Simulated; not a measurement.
# MoW: the cost of one run

Method: DFT PBE, scalar-relativistic, plane waves, PAW.

1 further run of the same task is left out (set aside as unsound or not needed).

### 1 The starting structure

The structure is cubic, space group Pm-3m (No. 221). Conventional cell: a = 3.172 Å, b = 3.172 Å, c = 3.172 Å, α = 90.00°, β = 90.00°, γ = 90.00°. Mo (site symmetry m-3m) has 8 W at 2.75 Å as nearest neighbours. W (site symmetry m-3m) has 8 Mo at 2.75 Å as nearest neighbours.

Structure file:

```cif
data_structure
_symmetry_space_group_name_H-M 'P 1'
_symmetry_Int_Tables_number 1
_cell_length_a 3.1717
_cell_length_b 3.1717
_cell_length_c 3.1717
_cell_angle_alpha 90.000
_cell_angle_beta 90.000
_cell_angle_gamma 90.000
_cell_volume 31.91
loop_
_atom_site_label
_atom_site_type_symbol
_atom_site_fract_x
_atom_site_fract_y
_atom_site_fract_z
_atom_site_occupancy
Mo1 Mo 0.00000 0.00000 0.00000 1
W1 W 0.50000 0.50000 0.50000 1
```

The cell was relaxed beforehand at this level, from a generated guess; it needn't be the stable form of this composition. At a tolerance of 0.05 Å it has space group Pm-3m (No. 221); it has 15.95 Å³/atom, an uncorrected energy of -0.01 eV/atom over the elements.

### 2 Electronic structure at the relaxed geometry

Contents of input.yaml:

```yaml
crystal:
  lattice:
    - [3.1717496779, 0.0, 0.0]
    - [0.0, 3.1717496779, 0.0]
    - [0.0, 0.0, 3.1717496779]
  atoms:
    - { symbol: Mo, position: [0.0, 0.0, 0.0] }
    - { symbol: W, position: [0.5, 0.5, 0.5] }
basis:
  ecutwfc: 420
kpoints:
  mp_grid: { grid: [18, 18, 18] }
  band_path:
    path:
      - [[0.0, 0.0, 0.0], [0.0, 0.5, 0.0], [0.5, 0.5, 0.0], [0.0, 0.0, 0.0], [0.5, 0.5, 0.5], [0.0, 0.5, 0.0]]
      - [[0.5, 0.5, 0.5], [0.5, 0.5, 0.0]]
    npoints: 14
hamiltonian:
  xc: pbe
scf:
  occupations: { method: gaussian, width: 0.1 }
  n_extra_bands: 6
output:
  forces: true
  stress: true
  eigenvalues: true
  populations: true
  dos: { projected: true, de: 0.02, nscf_kmesh: { grid: [22, 22, 22] } }
  bader: true
```

The run is started by

```console
dft run input.yaml --threads 1 --pin off --max-ram 2560MiB --backend cpu --events-out ev --progress --plain --runs-dir out
```

**Question.** How long does this run take on 1 thread of Intel Xeon 6975P-C (Granite Rapids), shared host, and how much memory does it need?

About 18 s, with a peak of 0.44 GiB.
